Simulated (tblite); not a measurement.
# C2H9InSi (SMILES C[CH]([SiH3])[InH2]): GFN1-xTB

Aim: the energy change on altering one bond length of C2H9InSi at GFN1-xTB, from 2 runs. 

Program for the calculation: tblite 0.8.0.

21 further runs of the same task are left out: 21 set aside as unsound or not needed.

**1. The system as given**

The species is C2H9InSi (13 atoms), meant as a singlet with charge 0. SMILES: `C[CH]([SiH3])[InH2]`. The shape comes from GFN2-xTB, which is rough for such elements, and wasn't checked as a minimum.

Bond lengths: C1–C2 1.521 Å, C2–Si3 1.895 Å, C2–In4 2.254 Å, C1–H5 1.097 Å, C1–H6 1.093 Å, C1–H7 1.092 Å, C2–H8 1.094 Å, Si3–H9 1.471 Å, Si3–H10 1.470 Å, Si3–H11 1.476 Å, In4–H12 1.765 Å, In4–H13 1.767 Å. Some angles: C1–C2–Si3 115.1°, C1–C2–In4 105.9°, Si3–C2–In4 109.4°, C1–C2–H8 109.7°, Si3–C2–H8 109.7°, In4–C2–H8 106.6°, C2–C1–H5 111.2°, C2–C1–H6 110.7°, C2–C1–H7 111.2°, C2–Si3–H9 109.7°.

**2. Energy and forces at GFN1-xTB**

The input, script.py:

```python
# GFN1-xTB energy and gradient
import json
import numpy as np
from tblite.interface import Calculator

symbols = ["C", "C", "Si", "In", "H", "H", "H", "H", "H", "H", "H", "H", "H"]
numbers = np.array([6, 6, 14, 49, 1, 1, 1, 1, 1, 1, 1, 1, 1])
positions = np.array([
    [-1.329220, 0.235150, 0.772730],
    [-0.347430, -0.364700, -0.222730],
    [1.145600, -1.239840, 0.548380],
    [0.365790, 1.351620, -1.498350],
    [-2.074050, 0.860940, 0.266600],
    [-0.808060, 0.861380, 1.500680],
    [-1.863370, -0.545200, 1.318580],
    [-0.873880, -1.052840, -0.891270],
    [0.685170, -2.326520, 1.426410],
    [1.982770, -1.789610, -0.527470],
    [1.905570, -0.266370, 1.356560],
    [1.817460, 1.449300, -2.496670],
    [-0.606350, 2.826690, -1.553460],
]) / 0.52917721  # angstrom to bohr

calculator = Calculator("GFN1-xTB", numbers, positions, charge=0, uhf=0)
calculator.set("accuracy", 0.1)
calculator.add("spin-polarization", 1.0)
wfn = calculator.singlepoint()

print(f"E(total): {wfn.get('energy') * 627.5095:.8f} kcal/mol")
eps = np.atleast_2d(wfn.get("orbital-energies")) * 27.211386
occ = np.atleast_2d(wfn.get("orbital-occupations"))
filled = occ.sum(axis=0) if eps.shape[0] == 1 else occ[0]
homo = np.nonzero(filled > 0.5)[0].max()
print(f"HOMO {eps[0, homo]:.4f} eV")
if homo + 1 < eps.shape[1]:
    print(f"LUMO {eps[0, homo + 1]:.4f} eV, gap {eps[0, homo + 1] - eps[0, homo]:.4f} eV")
mu = wfn.get("dipole") * 2.541746
print(f"dipole: {np.linalg.norm(mu):.4f} D, components " + " ".join(f"{c:.4f}" for c in mu))
q = wfn.get("charges")
g = wfn.get("gradient")
print("atom     charge      dE/dx        dE/dy        dE/dz   (Eh/bohr)")
for i, s in enumerate(symbols):
    print(f"{s:<2}{i + 1:<3} {q[i]:9.4f} {g[i, 0]:12.7f} {g[i, 1]:12.7f} {g[i, 2]:12.7f}")
print(f"gradient norm {np.linalg.norm(g):.6f} Eh/bohr")
out = {k: np.asarray(wfn.get(k)).tolist() for k in ("energy", "gradient", "charges", "dipole", "orbital-energies", "orbital-occupations")}
out.update(symbols=symbols, positions=(positions * 0.529177210903).tolist())
json.dump(out, open("results.json", "w"))
```

Run with:

```bash
$ python script.py
```

The program printed:

```text
------------------------------------------------------------
  cycle        total energy    energy error   density error
------------------------------------------------------------
      1     -12.41195473219  -1.2532243E+01   3.2048328E-01
      2     -12.42432193256  -1.2367200E-02   1.8214113E-01
      3     -12.42532361351  -1.0016809E-03   2.7880278E-02
      4     -12.42612789876  -8.0428525E-04   7.2737138E-03
      5     -12.42623830675  -1.1040799E-04   9.6922046E-04
      6     -12.42624079286  -2.4861054E-06   1.2546863E-04
      7     -12.42624082369  -3.0830915E-08   6.3501156E-05
      8     -12.42624082911  -5.4211817E-09   1.5924463E-05
      9     -12.42624082945  -3.4523673E-10   1.6632882E-06
------------------------------------------------------------

 total:                                   0.025 sec
E(total): -7797.58416977 kcal/mol
HOMO -10.5422 eV
LUMO -5.5595 eV, gap 4.9827 eV
dipole: 0.9814 D, components -0.9047 0.1328 -0.3565
atom     charge      dE/dx        dE/dy        dE/dz   (Eh/bohr)
C 1     -0.0525    0.0129829   -0.0042791   -0.0090965
C 2     -0.1974   -0.0213051    0.0057416    0.0030236
Si3      0.2091    0.0047241   -0.0034709   -0.0000060
In4      0.4019   -0.0037680   -0.0085424    0.0106498
H 5      0.0154    0.0005785    0.0011223   -0.0024274
H 6      0.0215    0.0011783   -0.0003575   -0.0014108
H 7      0.0185    0.0008641    0.0001149   -0.0012287
H 8      0.0437    0.0050427    0.0008964    0.0049641
H 9     -0.0802   -0.0046996   -0.0031335    0.0026082
H 10    -0.0770    0.0019458   -0.0014290   -0.0053623
H 11    -0.0798    0.0015252    0.0060165    0.0032529
H 12    -0.1091    0.0017276    0.0030127   -0.0027133
H 13    -0.1142   -0.0007964    0.0043080   -0.0022536
gradient norm 0.035083 Eh/bohr
```

Run time: 0.37 s. Hardware: 1 thread of Intel Xeon at 2.50GHz (Skylake/Cascade Lake), shared host.

**3. The distorted shape**

The input, input.xyz:

```xyz
13

C     -1.260167     0.398125     0.641047
C     -0.278377    -0.201725    -0.354413
Si     1.214653    -1.076865     0.416697
In     0.434843     1.514595    -1.630033
H     -2.004997     1.023915     0.134917
H     -0.739007     1.024355     1.368997
H     -1.794317    -0.382225     1.186897
H     -0.804827    -0.889865    -1.022953
H      0.685170    -2.326520     1.426410
H      2.051823    -1.626635    -0.659153
H      1.974623    -0.103395     1.224877
H      1.886513     1.612275    -2.628353
H     -0.537297     2.989665    -1.685143
```

The input, run.py:

```python
import json
import numpy as np
from ase.io import read
from tblite.ase import TBLite
from ase.units import Debye

atoms = read("input.xyz")
start = atoms.get_positions()

atoms.calc = TBLite(
    method="GFN1-xTB",
    charge=0,
    accuracy=0.1,
    spin_polarization=1.0,
    verbosity=0,
)
print(f"E: {atoms.get_potential_energy():.6f} eV")
print(f"Dipole: {np.linalg.norm(atoms.get_dipole_moment()) / Debye:.4f} D")
for a, q in zip(atoms, atoms.get_charges()):
    print(f"{a.symbol}{a.index + 1} {q:+.4f}")
print("Forces (eV/angstrom):")
for a, F in zip(atoms, atoms.get_forces()):
    print(f"{a.symbol:<2} {F[0]:11.6f} {F[1]:11.6f} {F[2]:11.6f}")
json.dump(dict(energy=atoms.get_potential_energy(), forces=atoms.get_forces().tolist(), dipole=atoms.get_dipole_moment().tolist(), charges=atoms.get_charges().tolist(),
               symbols=atoms.get_chemical_symbols(), start=start.tolist(), final=atoms.positions.tolist()), open("results.json", "w"))
```

Run with:

```bash
$ python run.py
```

The program printed:

```text
E: -337.804093 eV
Dipole: 1.1667 D
C1 -0.0532
C2 -0.1943
Si3 +0.2264
In4 +0.3989
H5 +0.0152
H6 +0.0213
H7 +0.0194
H8 +0.0434
H9 -0.1052
H10 -0.0731
H11 -0.0758
H12 -0.1095
H13 -0.1135
Forces (eV/angstrom):
C    -0.669765    0.225742    0.459237
C     1.085342   -0.384135   -0.070639
Si   -0.823147   -1.149591    1.064108
In    0.209173    0.436506   -0.537058
H    -0.030326   -0.056636    0.122094
H    -0.060803    0.017788    0.071647
H    -0.041572   -0.002814    0.058614
H    -0.262555   -0.035304   -0.259394
H     0.880411    1.716623   -1.387087
H    -0.125344    0.001392    0.323939
H    -0.109472   -0.376077   -0.105732
H    -0.094405   -0.157663    0.141690
H     0.042464   -0.235830    0.118581
```

Wall time 1.4 s (1 thread of Intel Xeon at 2.50GHz (Skylake/Cascade Lake), shared host); peak memory 0.09 GiB.

**4. Outcome**

At GFN1-xTB:

```
                                                          quantity         value
                                         first shape: total energy  -12.42624 Eh
                                        first shape: dipole moment        0.98 D
                                          first shape: HOMO energy     -10.54 eV
                                          first shape: LUMO energy      -5.56 eV
                                        first shape: HOMO–LUMO gap       4.98 eV
                             first shape: largest force on an atom    1.145 eV/Å
                                     distorted shape: total energy  -12.41407 Eh
                                    distorted shape: dipole moment        1.17 D
                         distorted shape: largest force on an atom    2.376 eV/Å
energy change with the Si3–H9 bond stretched from 1.471 to 1.692 Å      0.331 eV
```

In words: With the Si3–H9 bond stretched from 1.471 to 1.692 Å the energy rises by 0.33 eV (32.0 kJ/mol). The first shape isn't relaxed at this level, so the change isn't measured from a minimum. The largest force (first shape) is 1.15 eV/Å: the shape isn't a stationary point for this species at this level. Mulliken charges (first shape) run from -0.20 on C2 to +0.40 on In4. Mulliken charges (distorted shape) run from -0.19 on C2 to +0.40 on In4.
